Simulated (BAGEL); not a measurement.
# UHF/STO-3G (density fitting with qzvpp-jkfit) run of GeH3O (SMILES [O][GeH3])

What is the vertical doublet–quartet gap of GeH3O at UHF/STO-3G (density fitting with qzvpp-jkfit)? 

Program for the calculation: BAGEL 1.2.2.

3 further runs of the same task are left out: 2 that didn't finish, 1 set aside as unsound or not needed.

### 1 The system as given

The species is GeH3O (5 atoms), meant as a doublet with charge 0. As SMILES, `[O][GeH3]`. The coordinates come from a PBE0-D4/def2-TZVP relaxation.

Bond lengths: O1–Ge2 1.795 Å, Ge2–H3 1.536 Å, Ge2–H4 1.536 Å, Ge2–H5 1.537 Å. Angles: O1–Ge2–H3 109.7°, O1–Ge2–H4 109.7°, O1–Ge2–H5 102.4°, H3–Ge2–H4 111.5°, H3–Ge2–H5 111.6°, H4–Ge2–H5 111.6°.

### 2 The energy at UHF/STO-3G (density fitting with qzvpp-jkfit)

Input file input.json:

```json
{ "bagel" : [

{
  "title" : "molecule",
  "basis" : "sto-3g",
  "df_basis" : "qzvpp-jkfit",
  "angstrom" : true,
  "geometry" : [
    { "atom" : "O", "xyz" : [      -1.443900,       0.418600,       0.777300 ] },
    { "atom" : "Ge", "xyz" : [       0.072300,      -0.056300,      -0.056900 ] },
    { "atom" : "H", "xyz" : [      -0.162200,      -0.091200,      -1.574700 ] },
    { "atom" : "H", "xyz" : [       0.548000,      -1.418100,       0.471500 ] },
    { "atom" : "H", "xyz" : [       1.035700,       1.073400,       0.341400 ] }
  ]
},

{ "title" : "uhf", "nopen" : 1 },

{ "title" : "print", "file" : "orbitals.molden", "orbitals" : true }

]}
```

Command:

```sh
$ BAGEL_NUM_THREADS=1 BAGEL input.json > input.out
```

Output:

```text
* using 1 threads per process

  ===============================================================
  ===============================================================

  *** Geometry ***

  { "atom" : "O", "xyz" : [     -2.728576,      0.791039,      1.468884 ] },
  { "atom" : "Ge", "xyz" : [      0.136627,     -0.106392,     -0.107525 ] },
  { "atom" : "H", "xyz" : [     -0.306514,     -0.172343,     -2.975752 ] },
  { "atom" : "H", "xyz" : [      1.035570,     -2.679821,      0.891006 ] },
  { "atom" : "H", "xyz" : [      1.957189,      2.028432,      0.645152 ] },

  Number of auxiliary basis functions:      397

  Since a DF basis is specified, we compute 2- and 3-index integrals:
    o Being stored without compression. Storage requirement is 0.002 GB

  Number of basis functions:       26
  Number of electrons      :       43

    * METHOD: MOLECULE                             0.10

  *** Open-shell HF ***

  === Nuclear Repulsion ===
   113.9098813994

      * DIIS with orbital gradients will be used.

  === UHF iteration (sto-3g) ===
      0      -2127.14922932          0.04557125           0.03
      1      -2127.29812527          0.01557245           0.03
      2      -2127.32049596          0.00365897           0.03
      3      -2127.32196976          0.00109157           0.03
      4      -2127.32228809          0.00018505           0.03
      5      -2127.32236050          0.00013495           0.03
      6      -2127.32240005          0.00004928           0.03
      7      -2127.32239719          0.00001461           0.03
      8      -2127.32240090          0.00000787           0.03
      9      -2127.32240295          0.00000250           0.03
     10      -2127.32240314          0.00000044           0.03
     11      -2127.32240316          0.00000020           0.03
     12      -2127.32240317          0.00000014           0.03
     13      -2127.32240317          0.00000012           0.03
     14      -2127.32240317          0.00000010           0.03
     15      -2127.32240317          0.00000010           0.03
     16      -2127.32240317          0.00000010           0.03
     17      -2127.32240317          0.00000010           0.03
     18      -2127.32240317          0.00000009           0.03
     19      -2127.32240317          0.00000009           0.03
     20      -2127.32240317          0.00000006           0.03
     21      -2127.32240317          0.00000002           0.03
     22      -2127.32240317          0.00000001           0.03
    * SCF iteration converged.

    * S^2 (UHF) is 0.7582

    * Permanent dipole moment:
           (   -0.449266,     0.166347,     0.263863) a.u.

    * METHOD: UHF                                  0.68

    * METHOD: PRINT                                0.00

  ===============================================================
```

Run time: 0.95 s. Hardware: 1 thread of Arm Neoverse V2, shared host.

### 3 The quartet at the same level

input.json: that of step 2 with these lines changed.

```diff
@@ -16,5 +16,12 @@
 
-{ "title" : "uhf", "nopen" : 1 },
+{
+  "title" : "uhf",
+  "nopen" : 3
+},
 
-{ "title" : "print", "file" : "orbitals.molden", "orbitals" : true }
+{
+  "title" : "print",
+  "file" : "orbitals.molden",
+  "orbitals" : true
+}
```

Command:

```sh
$ BAGEL_NUM_THREADS=1 BAGEL input.json > input.out
```

Output:

```text
* using 1 threads per process

  ===============================================================
  ===============================================================

  *** Geometry ***

  { "atom" : "O", "xyz" : [     -2.728576,      0.791039,      1.468884 ] },
  { "atom" : "Ge", "xyz" : [      0.136627,     -0.106392,     -0.107525 ] },
  { "atom" : "H", "xyz" : [     -0.306514,     -0.172343,     -2.975752 ] },
  { "atom" : "H", "xyz" : [      1.035570,     -2.679821,      0.891006 ] },
  { "atom" : "H", "xyz" : [      1.957189,      2.028432,      0.645152 ] },

  Number of auxiliary basis functions:      397

  Since a DF basis is specified, we compute 2- and 3-index integrals:
    o Being stored without compression. Storage requirement is 0.002 GB

  Number of basis functions:       26
  Number of electrons      :       43

    * METHOD: MOLECULE                             0.09

  *** Open-shell HF ***

  === Nuclear Repulsion ===
   113.9098813994

      * DIIS with orbital gradients will be used.

  === UHF iteration (sto-3g) ===
      0      -2126.89753401          0.03622144           0.03
      1      -2127.04165927          0.01034520           0.03
      2      -2127.06368136          0.00466298           0.03
      3      -2127.06992877          0.00127700           0.03
      4      -2127.07118005          0.00032288           0.03
      5      -2127.07154603          0.00020185           0.03
      6      -2127.07173013          0.00011036           0.03
      7      -2127.07173893          0.00008008           0.03
      8      -2127.07173925          0.00005933           0.03
      9      -2127.07174575          0.00002251           0.03
     10      -2127.07174717          0.00000612           0.03
     11      -2127.07174729          0.00000171           0.03
     12      -2127.07174730          0.00000026           0.03
     13      -2127.07174730          0.00000004           0.03
     14      -2127.07174730          0.00000002           0.03
     15      -2127.07174730          0.00000001           0.03
     16      -2127.07174730          0.00000001           0.03
    * SCF iteration converged.

    * S^2 (UHF) is 3.7521

    * Permanent dipole moment:
           (    0.683307,    -0.268228,    -0.411048) a.u.

    * METHOD: UHF                                  0.51

    * METHOD: PRINT                                0.00

  ===============================================================
```

It took 0.76 s on 1 thread of Arm Neoverse V2, shared host.

### 4 What came out

At UHF/STO-3G (density fitting with qzvpp-jkfit):

| quantity | value |
| --- | --- |
| doublet: total energy | -2127.32240 Eh |
| doublet: dipole moment | 1.39 D |
| doublet: ⟨S²⟩ | 0.758 |
| quartet: total energy | -2127.07175 Eh |
| quartet: dipole moment | 2.14 D |
| quartet: ⟨S²⟩ | 3.752 |
| vertical energy of the quartet above the doublet | 6.821 eV |

What this shows: At this shape the quartet lies 6.82 eV (157 kcal/mol) above the doublet. In a minimal basis such a difference can be off by several eV, whatever the method.
